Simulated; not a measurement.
# Na3ScTe3: what a guessed cell relaxes into, part 2 of 2

The task: take a trial cell of Na3ScTe3 to zero force and stress.

DFT PBE, scalar-relativistic, plane waves, PAW. The steps go on from the part before.

## Step 4: Final relaxation

The end of the coarse run is made exact in the group found at a tolerance of 0.06 Å and reduced to its primitive cell.

File input.yaml:

```yaml
crystal:
  lattice:
    - [6.1254728971, 0.0, 0.0]
    - [0.0, 6.1254728971, 0.0]
    - [0.0, 0.0, 6.1254728971]
  atoms:
    - { symbol: Na, position: [0.5, 0.5, 0.0] }
    - { symbol: Na, position: [0.0, 0.5, 0.5] }
    - { symbol: Na, position: [0.5, 0.0, 0.5] }
    - { symbol: Sc, position: [0.5, 0.5, 0.5] }
    - { symbol: Te, position: [0.5, 0.0, 0.0] }
    - { symbol: Te, position: [0.0, 0.5, 0.0] }
    - { symbol: Te, position: [0.0, 0.0, 0.5] }
basis:
  ecutwfc: 420
kpoints:
  mp_grid: { grid: [6, 6, 6] }
hamiltonian:
  xc: pbe
scf:
  occupations: { method: gaussian, width: 0.1 }
output:
  forces: true
  stress: true
  eigenvalues: true
relax:
  adjacent_minimum: "off"
  f_tol: 0.01
  max_steps: 80
  cell: { stress_tol: 0.05 }
```

Run with:

```bash
$ dft run input.yaml --threads 1 --pin off --max-ram 2048MiB --backend cpu --events-out ev --progress --plain --runs-dir out
```

Output (excerpt; [...] marks lines left out):

```text
Warning: RAYON_NUM_THREADS=1 ignored (pool sized by the plan → 1); use --threads N
[...]
Pseudopotentials: kind: paw
Pseudopotential: Na, paw, valence charge 9, recommended cutoff 420 eV (normal), Na.paw
Pseudopotential: Sc, paw, valence charge 11, recommended cutoff 420 eV (normal), Sc.paw
Pseudopotential: Te, paw, valence charge 16, recommended cutoff 420 eV (normal), Te.paw
Functional definition: PBE
[...]
Crystal: 7 atoms, lattice volume = 229.836 Å³
Basis set: ecut = 420 eV, 4457 PW (Γ), exchange–correlation on 90×90×90 points (8 copies of the dense FFT grid, shifted against one another)
Bands: 52, of which v1, the nominal top of the filled ones, is band 43 counted from 1 (42 counted from 0)
Symmetry: 48 space group operations
Space group: Pm-3m (ITA 221), of the structure as read, at distance tolerance 6.1e-5 Å
k-points: 20 of 216
[...]
        0.000000       0.001750       0.000000
        0.000000       0.000000       0.001750
  P = ⅓ Tr σ = 0.0017 GPa (0.017 kbar)
--- Band table (eV; the first three rows and the last of 20) ---
[...]
--- Relaxed structure (3 steps of the walk, 3 accepted, 1 SCFs on fresh bases) ---
  F+E_penalty+E_count = -27533.03839761 eV   max|allowed force component| = 2.881e-29 eV/Å   (the final SCF, on the basis selected at the relaxed cell)
  cell:  # Å, volume = 232.7380 Å³
    - [6.151142223762564, -8.024708101613483e-35, 0.0]
    - [-8.024708101613483e-35, 6.151142223762564, 0.0]
    - [0.0, 0.0, 6.151142223762564]
  atoms:
    - { symbol: Na, position: [0.5, 0.5, -9.259566487161709e-47] }
    - { symbol: Na, position: [5.024677380561374e-46, 0.5, 0.5] }
    - { symbol: Na, position: [0.5, -5.220417304104976e-46, 0.5] }
    - { symbol: Sc, position: [0.5, 0.5, 0.5] }
    - { symbol: Te, position: [0.5, 3.2689382425018103e-46, 2.1787215263909903e-47] }
    - { symbol: Te, position: [-1.0131047814486715e-45, 0.5, 2.1787215263909903e-47] }
    - { symbol: Te, position: [-1.00357360309385e-45, 3.2689333526827314e-46, 0.5] }
```

It took 73 s on 1 thread of Arm Neoverse V1, shared host; peak memory 0.57 GiB.

The steps of the relaxation:

```csv
step,E - E(step 1) (eV/cell),largest force component (eV/Å),pressure (GPa),volume (Å³)
1,0.0000,0.0000,0.23,229.84
2,-0.0016,0.0000,0.09,231.62
3,-0.0019,0.0000,0.00,232.74
4,-0.0021,0.0000,0.00,232.74
```

Step 1 is the start. Step 4 repeats the geometry before it on a plane-wave basis chosen anew for that cell, so its energy need not be comparable with the rows above.

|  | before | after | change |
| --- | --- | --- | --- |
| a (Å) | 6.125 | 6.151 | +0.4 % |
| b (Å) | 6.125 | 6.151 | +0.4 % |
| c (Å) | 6.125 | 6.151 | +0.4 % |
| volume (Å³/atom) | 32.83 | 33.25 | +1.3 % |
| shortest distance (Å) | 3.063 | 3.076 | +0.4 % |
| space group (0.01 Å) | Pm-3m | Pm-3m | same |

Forces and stress were held to the start's 48 operations: a distortion of lower symmetry was not tested.

## Step 5: Changed: ecutwfc 450 eV

Edit input.yaml of step 4 so:

```diff
@@ -2,5 +2,5 @@
   lattice:
-    - [6.1254728971, 0.0, 0.0]
-    - [0.0, 6.1254728971, 0.0]
-    - [0.0, 0.0, 6.1254728971]
+    - [6.1511422238, 0.0, 0.0]
+    - [0.0, 6.1511422238, 0.0]
+    - [0.0, 0.0, 6.1511422238]
   atoms:
@@ -14,3 +14,3 @@
 basis:
-  ecutwfc: 420
+  ecutwfc: "450 eV"
 kpoints:
@@ -23,8 +23,3 @@
   forces: true
+  eigenvalues: true
   stress: true
-  eigenvalues: true
-relax:
-  adjacent_minimum: "off"
-  f_tol: 0.01
-  max_steps: 80
-  cell: { stress_tol: 0.05 }
```

Run with:

```bash
$ dft run input.yaml --threads 1 --pin off --max-ram 2048MiB --backend cpu --events-out ev --progress --plain --runs-dir out
```

Output (excerpt; [...] marks lines left out):

```text
Warning: RAYON_NUM_THREADS=1 ignored (pool sized by the plan → 1); use --threads N
[...]
[... 5 set-up lines as earlier in the session ...]
[...]
Crystal: 7 atoms, lattice volume = 232.738 Å³
Basis set: ecut = 450 eV, 5041 PW (Γ), exchange–correlation on 90×90×90 points (8 copies of the dense FFT grid, shifted against one another)
Bands: 52, of which v1, the nominal top of the filled ones, is band 43 counted from 1 (42 counted from 0)
[... 1 set-up line as earlier in the session ...]
Space group: Pm-3m (ITA 221), of the structure as read, at distance tolerance 6.2e-5 Å
k-points: 20 of 216
[...]
SCF iter   8: F=-27533.040500 eV  HF=-27533.040500 eV  |F-HF|=2.88e-8  |Δ(HF+E_count)|=   2.46e-7  Δρ=4.27e-6  dr2=5.55e-8  ethr=1.16e-10  ⟨swp⟩=6.5  Hψ=4537  notcnv=0
[...]
SCF converged after 8 iterations
Free energy (F): -27533.040500 eV
[...]
E sigma→0 (E₀):  -27533.001078 eV
Entropy (-TS):   -0.078845 eV (-11.264 meV/atom)
Fermi energy:    4.836869 eV
[...]
--- Forces (eV/Å), atoms counted from 1 ---
  atom   1  Na    -0.00000000     0.00000000     0.00000000
  atom   2  Na     0.00000000     0.00000000    -0.00000000
  atom   3  Na     0.00000000    -0.00000000     0.00000000
  atom   4  Sc     0.00000000    -0.00000000    -0.00000000
  atom   5  Te    -0.00000000    -0.00000000    -0.00000000
  atom   6  Te     0.00000000    -0.00000000    -0.00000000
  atom   7  Te     0.00000000     0.00000000    -0.00000000
[...]
--- Stress (GPa, compression-positive) ---
        0.001771       0.000000       0.000000
       -0.000000       0.001771       0.000000
        0.000000       0.000000       0.001771
  P = ⅓ Tr σ = 0.0018 GPa (0.018 kbar)
--- Band table (eV; the first three rows and the last of 20) ---
[...]
```

Run time: 18 s. Hardware: 1 thread of Arm Neoverse V1, shared host; peak memory 0.56 GiB.

| run | ending | energy change | pressure (GPa) | gap (eV) | force (eV/Å) | cycles | time |
| --- | --- | --- | --- | --- | --- | --- | --- |
| step 4 | converged | 0 | 0.0 | 0.00 | 0.00 | - | 73 s |
| variant | converged | -0.3 meV/atom | 0.0 | 0.00 | 0.00 | 8 | 18 s |

Changing the cutoff hardly moves the energy: -0.3 meV/atom.

## Step 6: What came out

This closing draws on all 2 parts. Changes of volume or cell count from the first structure of part 1.

| quantity | value |
| --- | --- |
| symmetry at the end (tolerance 0.05 Å) | space group Pm-3m (No. 221) |
| conventional cell | a = 6.151 Å, b = 6.151 Å, c = 6.151 Å, α = 90.00°, β = 90.00°, γ = 90.00° |
| volume | 33.25 Å³/atom |
| energy over the elements | +0.28 eV/atom |
| gap on the mesh | none (metal) |

The space group Pm-3m (No. 221) is kept, and the volume per atom grows by 21.2 % from the first guess. The formation energy is positive, so the separate elements lie lower. No finished test with a distortion of lower symmetry is shown, so the end may be a saddle point. The runs treat Te without spin-orbit coupling.
